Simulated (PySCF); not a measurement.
# One shape, several levels: CdHOF (SMILES [OH][Cd][F])

Aim: a comparison of 6 runs (HF/3-21G, B3LYP/def2-SVP, BHLYP/def2-SVP, PBE/def2-SVP, wB97M-V/def2-SVP, CCSD(T)/def2-SVP) of CdHOF. The job is set up through a Python script.

Program for the calculation: PySCF 2.14.0.

3 further runs of the same task are left out: 3 set aside as unsound or not needed.

## 1. Starting point

CdHOF: 4 atoms, total charge 0, spin state singlet. SMILES: `[OH][Cd][F]`. The Cd2–F3 distance was set to 2.892 Å, away from the relaxed value. At this shape a bond of the SMILES string is far longer than usual.

Bond lengths: O1–Cd2 1.952 Å, O1–H4 0.960 Å. Angles: Cd2–O1–H4 112.1°.

## 2. The energy at HF/3-21G (run 1)

calc.py reads:

```python
from pyscf import gto, scf

mol = gto.M(
    atom='''
O     -3.027972     2.119878    -2.349950
Cd    -0.329632     0.414022    -0.501609
F      3.903229    -1.939804     2.030511
H     -4.673735     1.645745    -1.749584
''',
    max_memory=1860,
    spin=0,
    unit='bohr',
    verbose=3,
    basis='3-21g',
)

mf = scf.RHF(mol)
mf.conv_tol = 1e-10
mf.kernel()
if not mf.converged:
    mf = mf.newton().run(mf.mo_coeff, mf.mo_occ)

e_final = mf.e_tot
print('E(%s) = %.9f' % ('HF', e_final))
```

Command:

```console
$ OMP_NUM_THREADS=1 python calc.py
```

Standard output:

```text
converged SCF energy = -5613.65040218492
E(HF) = -5613.650402185
```

Run time: 1.7 s. Hardware: 1 thread of AMD EPYC 7R43 (Zen 3), shared host; peak memory 0.12 GiB.

## 3. A single-point energy at B3LYP/def2-SVP (core potential) (run 2)

input.py reads:

```python
from pyscf import gto, dft

system = gto.Mole()
system.atom = 'O -1.602334 1.121791 -1.243540; Cd -0.174434 0.219091 -0.265440; F 2.065500 -1.026500 1.074500; H -2.473234 0.870891 -0.925840'
system.verbose = 3
system.spin = 0
system.ecp = {'Cd': 'def2-svp'}
system.basis = 'def2-svp'
system.max_memory = 1860
system.charge = 0
system.build()

ks = dft.RKS(system, xc='b3lyp')
ks.conv_tol = 1e-10
ks.grids.level = 5
ks.kernel()
if not ks.converged:
    ks = ks.newton().run(ks.mo_coeff, ks.mo_occ)

e_tot = ks.e_tot
print('Final energy', e_tot)
```

Command:

```console
$ OMP_NUM_THREADS=1 python input.py
```

Standard output:

```text
converged SCF energy = -343.213795219082
Final energy -343.2137952190816
```

Run time: 17 s. Hardware: 1 thread of AMD EPYC 7R43 (Zen 3), shared host; peak memory 0.33 GiB.

## 4. A single-point energy at BHLYP/def2-SVP (core potential) (run 3)

run.py reads:

```python
from pyscf import gto, dft

mol = gto.M(
    atom='''
O       -1.602334       1.121791      -1.243540
Cd      -0.174434       0.219091      -0.265440
F        2.065500      -1.026500       1.074500
H       -2.473234       0.870891      -0.925840
''',
    ecp={'Cd': 'def2-svp'},
    spin=0,
    charge=0,
    basis='def2-svp',
    verbose=3,
    max_memory=1860,
)

mf = dft.RKS(mol)
mf.xc = 'bhandhlyp'
mf.grids.level = 5
mf.conv_tol = 1e-10
mf.kernel()
if not mf.converged:
    mf = mf.newton().run(mf.mo_coeff, mf.mo_occ)

etot = mf.e_tot
print(f'total energy: {etot:.8f} hartree')
```

Command:

```console
$ OMP_NUM_THREADS=1 python run.py
```

Standard output:

```text
converged SCF energy = -342.976853947285
total energy: -342.97685395 hartree
```

It took 13 s on 1 thread of AMD EPYC 7R43 (Zen 3), shared host; peak memory 0.33 GiB.

Runs 4 to 5 aren't shown in full; the table further down has their settings and results.

## 5. A single-point energy at CCSD(T)/def2-SVP (core potential) (run 6)

calc.py reads:

```python
from pyscf import gto, scf, cc

mol = gto.M(
    atom=[
    ('O', (-1.602334, 1.121791, -1.243540)),
    ('Cd', (-0.174434, 0.219091, -0.265440)),
    ('F', (2.065500, -1.026500, 1.074500)),
    ('H', (-2.473234, 0.870891, -0.925840)),
],
    verbose=3,
    basis='def2-svp',
    ecp={'Cd': 'def2-svp'},
    max_memory=1860,
)

calc0 = scf.RHF(mol)
calc0.conv_tol = 1e-10
calc0.kernel()
if not calc0.converged:
    calc0 = calc0.newton().run(calc0.mo_coeff, calc0.mo_occ)

mycc = cc.CCSD(calc0, frozen=2)
mycc.kernel()
e_t = mycc.ccsd_t()
energy = mycc.e_tot + e_t
print('E(%s) = %.9f' % ('CCSD(T)', energy))
```

Command:

```console
$ OMP_NUM_THREADS=1 python calc.py
```

Standard output:

```text
converged SCF energy = -341.457307847512
E(CCSD) = -342.2000040161427  E_corr = -0.7426961686302405
CCSD(T) correction = -0.0204161992207216
E(CCSD(T)) = -342.220420215
```

It took 28 s on 1 thread of AMD EPYC 7R43 (Zen 3), shared host; peak memory 0.26 GiB.

## 6. All runs side by side

| run | level | core potential | integration grid | energy (Eh) | dipole moment (D) of the reference | HOMO energy (eV) | LUMO energy (eV) | wall time |
| --- | --- | --- | --- | --- | --- | --- | --- | --- |
| 1 | HF/3-21G | – | – | -5613.650402 | 4.92 | -9.66 | -0.34 | 1.7 s |
| 2 | B3LYP/def2-SVP (core potential) | def2-svp | 5 | -343.213795 | 4.83 | -7.10 | -4.22 | 17 s |
| 3 | BHLYP/def2-SVP (core potential) | def2-svp | 5 | -342.976854 | 5.38 | -8.69 | -3.19 | 13 s |
| 4 | PBE/def2-SVP (core potential) | def2-svp | 5 | -342.999668 | 4.51 | -5.53 | -4.67 | 14 s |
| 5 | wB97M-V/def2-SVP (core potential) | def2-svp | 5 | -343.033079 | 5.19 | -9.58 | -1.90 | 89 s |
| 6 | CCSD(T)/def2-SVP (core potential) | def2-svp | – | -342.220420 | 6.31 | -10.64 | -0.94 | 28 s |

## 7. What came out

| quantity | value |
| --- | --- |
| run 6: total energy | -342.22042 Eh |
| run 6: dipole moment (Hartree–Fock density) | 6.31 D |
| run 6: HOMO energy (Hartree–Fock orbitals) | -10.64 eV |
| run 6: LUMO energy (Hartree–Fock orbitals) | -0.94 eV |
| run 6: HOMO–LUMO gap (Hartree–Fock orbitals) | 9.71 eV |
| run 6: correlation energy (2 core orbitals frozen) | -763.1 mEh |
| run 6: (T) correction | -20.42 mEh |
| run 6: T1 diagnostic | 0.036 |

In words: Over runs 1, 2, 3, 4, 5 the dipole moment (its size) runs from 4.51 D (PBE/def2-SVP) to 5.38 D (BHLYP/def2-SVP). Over runs 1, 2, 3, 4, 5 the HOMO–LUMO gap runs from 0.86 eV (PBE/def2-SVP) to 9.32 eV (HF/3-21G). The two ends differ in method and basis and core potential. Totals of different functionals can't be ranked against each other. Some runs of one species differ in core potentials or relativity; totals across that change don't compare. In run 6 the T1 diagnostic is large, so a single reference may not serve. In run 1 relativity is left out where basis or elements ask for it. All runs together took 2.7 min, the longest 89 s.
